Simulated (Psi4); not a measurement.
# MoO3 (molybdenum trioxide) at PBE/def2-SVPD (core potential)

What is the vertical singlet–triplet gap of MoO3 (molybdenum trioxide) at PBE/def2-SVPD (core potential)? 

The results are computed with Psi4 1.11.

12 further runs of the same task are left out: 12 that didn't finish.

## (1) The structure to begin with

MoO3 has 4 atoms, charge 0, and is taken as a singlet. SMILES: `[O]=[Mo](=[O])=[O]`. The shape is that of a PBE0-D4/def2-TZVP optimisation.

Bond lengths: O1–Mo2 1.692 Å, Mo2–O3 1.692 Å, Mo2–O4 1.692 Å. Angles: O1–Mo2–O3 110.3°, O1–Mo2–O4 110.3°, O3–Mo2–O4 110.3°.

## (2) Energy and gradient at PBE/def2-SVPD (core potential)

File input.inp:

```
memory 1600 MB

molecule m {
  O     -0.968000    -0.149800     1.262500
  Mo    -0.138100    -0.336500    -0.200300
  O      1.507000    -0.607600     0.088800
  O     -0.345200     1.033600    -1.171400
  symmetry c1
  no_reorient
  no_com
}

set {
  basis def2-SVPD
  reference rks
  puream true
  e_convergence 1e-09
  d_convergence 1e-08
  scf_type pk
  dft_radial_points 99
  dft_spherical_points 590
}

gradient('pbe')
print_variables()
```

The run is started by

```bash
$ psi4 -n 1 input.inp input.out
```

input.out, shortened:

```text
[...]
    !!!  WARNING: ECP capability is in beta. Please check occupations closely.  !!!
[...]
  Running in c1 symmetry.
[...]
  Nuclear repulsion =  141.662163783728431
[...]
  Multiplicity = 1
[...]
  Nalpha       = 19
  Nbeta        = 19
[...]
    Number of basis functions: 103
[...]
   @RKS iter   1:  -292.04103359140379    8.01181e-01   1.85969e-02 DIIS/ADIIS
[...]
   @RKS iter  14:  -293.60957483896988   -9.66338e-12   5.68784e-09 DIIS
[...]
    Orbital Energies [Eh]
    ---------------------
    Doubly Occupied:
       1A    -18.792617     2A    -18.792605     3A    -18.792576
       4A     -2.550874     5A     -1.600723     6A     -1.600711
       7A     -1.591889     8A     -0.842467     9A     -0.827466
      10A     -0.827452    11A     -0.398971    12A     -0.398966
      13A     -0.378864    14A     -0.378846    15A     -0.373561
      16A     -0.307962    17A     -0.287657    18A     -0.287657
      19A     -0.278741
[...]
  @RKS Final Energy:  -293.60957483896988
   => Energetics <=
    Nuclear Repulsion Energy =            141.6621637837284311
    One-Electron Energy =                -708.2433171204721702
    Two-Electron Energy =                 306.2869562294427510
    DFT Exchange-Correlation Energy =     -33.3153777316689315
    Empirical Dispersion Energy =           0.0000000000000000
    VV10 Nonlocal Energy =                  0.0000000000000000
    Total Energy =                       -293.6095748389698770
[...]
 Multipole Moments:
 ------------------------------------------------------------------------------------
     Multipole            Electronic (a.u.)      Nuclear  (a.u.)        Total (a.u.)
 ------------------------------------------------------------------------------------
 L = 1.  Multiply by 2.5417464519 to convert [e a0] to [Debye]
 Dipole X            :          0.0331730           -0.7237651           -0.6905921
 Dipole Y            :          3.2670638           -4.7269609           -1.4598971
 Dipole Z            :          1.6927291           -2.5794762           -0.8867471
 Magnitude           :                                                    1.8424270
[...]
  -Total Gradient:
     Atom            X                  Y                   Z
    ------   -----------------  -----------------  -----------------
       1        0.011910170533    -0.005422267612    -0.024626426458
       2        0.013083116427     0.027777236453     0.016782556521
       3       -0.027202999154     0.001825954542    -0.006056235319
       4        0.002138987562    -0.024159347440     0.013922522445
[...]
```

It took 33 s on 1 thread of AMD EPYC 7R43 (Zen 3), shared host; peak memory 0.61 GiB.

## (3) The triplet, same level

File job.py:

```python
import psi4

psi4.set_memory(1600000000)
psi4.set_num_threads(1)
psi4.core.set_output_file('run.log', False)

geom = psi4.geometry("""
0 3
O
Mo 1 1.692151
O 2 1.692167 1 110.29086
O 2 1.69207 1 110.28925 3 -122.06303
symmetry c1
""")

options = {'reference': 'uks', 'puream': True, 'e_convergence': 1e-09, 'd_convergence': 1e-08, 'scf_type': 'pk', 'dft_radial_points': 99, 'dft_spherical_points': 590, 'maxiter': 100}
psi4.set_options(options)

e_tot, wfn = psi4.gradient('pbe/def2-SVPD', molecule=geom, return_wfn=True)
psi4.oeprop(wfn, 'LOWDIN_CHARGES', 'WIBERG_LOWDIN_INDICES', 'MULLIKEN_CHARGES', title='PBE')
print('gradient / Eh bohr^-1')
print(e_tot.np.round(6))
print(f'energy = {wfn.energy():.10f} Eh')
```

The run is started by

```bash
$ python job.py
```

run.log, shortened:

```text
[...]
    !!!  WARNING: ECP capability is in beta. Please check occupations closely.  !!!
[...]
  Running in c1 symmetry.
[...]
  Nuclear repulsion =  141.662141978106575
[...]
  Multiplicity = 3
[...]
  Nalpha       = 20
  Nbeta        = 18
[...]
    Number of basis functions: 103
[...]
   @UKS iter   1:  -292.44864647732533    2.62902e-01   1.54997e-02 DIIS/ADIIS
[...]
   @UKS iter  22:  -293.52833030369203   -5.68434e-13   2.01853e-09 DIIS
[...]
   @S^2 Observed:                2.007626263E+00
[...]
  @UKS Final Energy:  -293.52833030369203
   => Energetics <=
    Nuclear Repulsion Energy =            141.6621419781065754
    One-Electron Energy =                -707.2695337803681923
    Two-Electron Energy =                 305.3427584207355494
    DFT Exchange-Correlation Energy =     -33.2636969221659413
    Empirical Dispersion Energy =           0.0000000000000000
    VV10 Nonlocal Energy =                  0.0000000000000000
    Total Energy =                       -293.5283303036920302
[...]
 Multipole Moments:
 ------------------------------------------------------------------------------------
     Multipole            Electronic (a.u.)      Nuclear  (a.u.)        Total (a.u.)
 ------------------------------------------------------------------------------------
 L = 1.  Multiply by 2.5417464519 to convert [e a0] to [Debye]
 Dipole X            :         10.3398954           -9.7442940            0.5956014
 Dipole Y            :          5.7244475           -5.3948856            0.3295619
 Dipole Z            :          3.9866320           -3.7570989            0.2295331
 Magnitude           :                                                    0.7183575
[...]
  -Total Gradient:
     Atom            X                  Y                   Z
    ------   -----------------  -----------------  -----------------
       1       -0.000973173759    -0.000503363133     0.066847792063
       2       -0.050511009930    -0.027930034129    -0.019458648577
       3       -0.000984650654     0.062556885042    -0.023724258787
       4        0.052457489505    -0.034069391931    -0.023721931190
[...]
```

The script printed:

```text
gradient / Eh bohr^-1
[[-0.000973 -0.000503  0.066848]
 [-0.050511 -0.02793  -0.019459]
 [-0.000985  0.062557 -0.023724]
 [ 0.052457 -0.034069 -0.023722]]
energy = -293.5283303037 Eh
```

It took 58 s on 1 thread of AMD EPYC 7R43 (Zen 3), shared host; peak memory 0.62 GiB.

## (4) Outcome

At PBE/def2-SVPD (core potential):

```
                                        quantity          value
                           singlet: total energy  -293.60957 Eh
                          singlet: dipole moment         4.68 D
                            singlet: HOMO energy       -7.58 eV
                            singlet: LUMO energy       -5.50 eV
                          singlet: HOMO–LUMO gap        2.08 eV
               singlet: largest force on an atom     1.799 eV/Å
                           triplet: total energy  -293.52833 Eh
                          triplet: dipole moment         1.83 D
     triplet: HOMO energy (highest over α and β)       -5.71 eV
                                   triplet: ⟨S²⟩          2.008
               triplet: largest force on an atom     3.441 eV/Å
vertical energy of the triplet above the singlet       2.211 eV
```

**Reading.** At this shape the triplet lies 2.21 eV (51 kcal/mol) above the singlet. The largest force (singlet) is 1.80 eV/Å: the shape isn't a stationary point for this species at this level. Mulliken charges (triplet) run from -0.60 on O4 to +1.80 on Mo2; in a basis this large or diffuse they mean little.
